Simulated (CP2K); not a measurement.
**CH6O3Sn (SMILES C[Sn](O)(O)O) at GFN2-xTB**

What is the vertical ionisation energy of CH6O3Sn at GFN2-xTB? 

Program for the calculation: CP2K 2026.2.

4 further runs of the same task are left out: 2 that didn't finish, 2 set aside as unsound or not needed.

**1. Starting point**

The species is CH6O3Sn (11 atoms), meant as a singlet with charge 0. SMILES: `C[Sn](O)(O)O`. The shape is that of a PBE0-D4/def2-TZVP optimisation. This is one conformer, not always the lowest.

Bond lengths: C1–Sn2 2.109 Å, Sn2–O3 1.959 Å, Sn2–O4 1.959 Å, Sn2–O5 1.959 Å, C1–H6 1.089 Å, C1–H7 1.089 Å, C1–H8 1.089 Å, O3–H9 0.961 Å, O4–H10 0.961 Å, O5–H11 0.961 Å. Some angles: C1–Sn2–O3 112.6°, C1–Sn2–O4 112.6°, C1–Sn2–O5 112.6°, O3–Sn2–O4 106.2°, O3–Sn2–O5 106.2°, O4–Sn2–O5 106.2°, Sn2–C1–H6 109.0°, Sn2–C1–H7 109.1°, Sn2–C1–H8 109.0°, Sn2–O3–H9 111.8°.

**2. The energy at GFN2-xTB**

File mol.inp:

```
&GLOBAL
 PROJECT_NAME mol
 RUN_TYPE ENERGY
 PRINT_LEVEL MEDIUM
&END GLOBAL

&FORCE_EVAL
 METHOD QUICKSTEP
 &DFT
  CHARGE 0
  MULTIPLICITY 1
  &QS
   METHOD XTB
   EPS_DEFAULT 1.0E-10
   &XTB
    GFN_TYPE TBLITE
    &TBLITE
     METHOD GFN2
    &END TBLITE
    CHECK_ATOMIC_CHARGES F
   &END XTB
  &END QS
  &POISSON
   PERIODIC NONE
   POISSON_SOLVER ANALYTIC
  &END POISSON
  &SCF
   SCF_GUESS ATOMIC
   EPS_SCF 1.0E-07
   MAX_SCF 150
   ADDED_MOS 4
   &DIAGONALIZATION
    ALGORITHM STANDARD
   &END DIAGONALIZATION
   &MIXING
    METHOD DIRECT_P_MIXING
    ALPHA 0.4
   &END MIXING
   &SMEAR ON
    METHOD FERMI_DIRAC
    ELECTRONIC_TEMPERATURE [K] 300
   &END SMEAR
  &END SCF
  &PRINT
   &MOMENTS
    PERIODIC F
    REFERENCE COM
    MAX_MOMENT 1
   &END MOMENTS
   &MO ON
    ENERGIES T
    OCCUPATION_NUMBERS T
    NDIGITS 6
    &EACH
     QS_SCF 0
    &END EACH
    ADD_LAST NUMERIC
   &END MO
   &HIRSHFELD OFF
   &END HIRSHFELD
  &END PRINT
 &END DFT
 &SUBSYS
  &CELL
   ABC [angstrom] 16.6 15.9 15.5
   PERIODIC NONE
  &END CELL
  &COORD
   C      6.675615     8.964985     7.787810
   Sn     8.552615     8.021995     7.602710
   O      8.968765     6.869475     9.131720
   O     10.028395     9.303725     7.466440
   O      8.668955     6.883605     6.012140
   H      6.797995     9.894715     8.341520
   H      6.283555     9.174655     6.793670
   H      5.996145     8.302365     8.321900
   H      9.842755     7.050145     9.487860
   H     10.603855     9.107925     6.722230
   H      8.995695     6.005285     6.224600
  &END COORD
 &END SUBSYS
&END FORCE_EVAL
```

The run is started by

```console
$ OMP_NUM_THREADS=1 cp2k.psmp -i mol.inp > mol.out 2>&1
```

Log:

```text
CP2K| version string:                                       CP2K version 2026.2
[...]
 GLOBAL| Method name                                                        CP2K
[...]
 GLOBAL| Run type                                                         ENERGY
[...]
                             - Atoms:                                         11
[...]
                             - Spherical basis functions:                     31
[...]
 Number of electrons:                                                         32
[...]
  *** SCF run converged in    26 steps ***
[...]
  Fermi energy:                                                -0.28729419536120
[...]
 TB_DIPOLE| Moment [Debye]         -0.75333012       0.37747655       0.07348306
 TB_DIPOLE| Derivative [a.u.]       0.00000000       0.00000000       0.00000000
[...]
 ENERGY| Total FORCE_EVAL ( QS ) energy [hartree]            -19.480999936379604
[...]
```

Wall time 1.9 s (1 thread of Intel Xeon at 2.70GHz, shared host); peak memory 0.19 GiB.

**3. The doublet cation at the same level**

File molecule.inp:

```
&GLOBAL
  PROJECT_NAME molecule
  RUN_TYPE ENERGY
  PRINT_LEVEL MEDIUM
&END GLOBAL

&FORCE_EVAL
  METHOD QS
  &DFT
    CHARGE 1
    MULTIPLICITY 2
    UNRESTRICTED_KOHN_SHAM T
    ! Quickstep
    &QS
      METHOD XTB
      EPS_DEFAULT 1.0E-10
      &XTB
        GFN_TYPE TBLITE
        &TBLITE
          METHOD GFN2
        &END TBLITE
        CHECK_ATOMIC_CHARGES F
      &END XTB
    &END QS
    ! isolated system
    &POISSON
      PERIODIC NONE
      POISSON_SOLVER ANALYTIC
    &END POISSON
    &SCF
      SCF_GUESS ATOMIC
      EPS_SCF 1.0E-07
      MAX_SCF 150
      ADDED_MOS 4
      &DIAGONALIZATION
        ALGORITHM STANDARD
      &END DIAGONALIZATION
      &MIXING
        METHOD DIRECT_P_MIXING
        ALPHA 0.4
      &END MIXING
      &SMEAR ON
        METHOD FERMI_DIRAC
        ELECTRONIC_TEMPERATURE [K] 300
        FIXED_MAGNETIC_MOMENT 1.0
      &END SMEAR
    &END SCF
    &PRINT
      &MOMENTS
        PERIODIC F
        REFERENCE COM
        MAX_MOMENT 1
      &END MOMENTS
      &MO ON
        ENERGIES T
        OCCUPATION_NUMBERS T
        NDIGITS 6
        &EACH
          QS_SCF 0
        &END EACH
        ADD_LAST NUMERIC
      &END MO
      &HIRSHFELD OFF
      &END HIRSHFELD
    &END PRINT
  &END DFT
  ! atoms, cell and kinds
  &SUBSYS
    &CELL
      ABC 16.6 15.9 15.5
      PERIODIC NONE
    &END CELL
    &COORD
      C      6.675615     8.964985     7.787810
      Sn     8.552615     8.021995     7.602710
      O      8.968765     6.869475     9.131720
      O     10.028395     9.303725     7.466440
      O      8.668955     6.883605     6.012140
      H      6.797995     9.894715     8.341520
      H      6.283555     9.174655     6.793670
      H      5.996145     8.302365     8.321900
      H      9.842755     7.050145     9.487860
      H     10.603855     9.107925     6.722230
      H      8.995695     6.005285     6.224600
    &END COORD
  &END SUBSYS
&END FORCE_EVAL
```

The run is started by

```console
$ OMP_NUM_THREADS=1 cp2k.psmp -i molecule.inp > molecule.out 2>&1
```

Log:

```text
CP2K| version string:                                       CP2K version 2026.2
[...]
 GLOBAL| Method name                                                        CP2K
[...]
 GLOBAL| Run type                                                         ENERGY
[...]
                             - Atoms:                                         11
[...]
                             - Spherical basis functions:                     31
[...]
 Number of electrons:                                                         16
[...]
  *** SCF run converged in    37 steps ***
[...]
  Fermi energy:                                                -0.58494387333304
[...]
 TB_DIPOLE| Moment [Debye]         -1.74921827       0.87733673       0.17176590
 TB_DIPOLE| Derivative [a.u.]       0.00000000       0.00000000       0.00000000
[...]
 ENERGY| Total FORCE_EVAL ( QS ) energy [hartree]            -18.940493721560294
[...]
```

Run time: 2.5 s. Hardware: 1 thread of Intel Xeon at 2.70GHz, shared host; peak memory 0.19 GiB.

**4. What came out**

Level: GFN2-xTB.

| quantity | value |
| --- | --- |
| singlet CH6O3Sn: total energy | -19.48100 Eh |
| singlet CH6O3Sn: dipole moment (from atomic charges alone) | 0.85 D |
| singlet CH6O3Sn: HOMO energy | -11.80 eV |
| singlet CH6O3Sn: LUMO energy | -6.94 eV |
| singlet CH6O3Sn: HOMO–LUMO gap | 4.86 eV |
| singlet CH6O3Sn: dispersion energy | -14.89 kJ/mol |
| doublet cation: total energy | -18.94049 Eh |
| doublet cation: HOMO energy (highest over α and β) | -17.97 eV |
| doublet cation: LUMO energy (lowest over α and β) | -17.62 eV |
| doublet cation: dispersion energy | -12.97 kJ/mol |
| vertical ionisation energy (to the doublet cation) | 14.708 eV |

In words: The vertical ionisation energy comes to 14.71 eV (339 kcal/mol). xTB total energies overstate such differences by several eV unless an empirical shift is taken off; none is applied here. The dipole (singlet CH6O3Sn) comes from point charges on the atoms alone, without atomic dipoles, so it is partial.
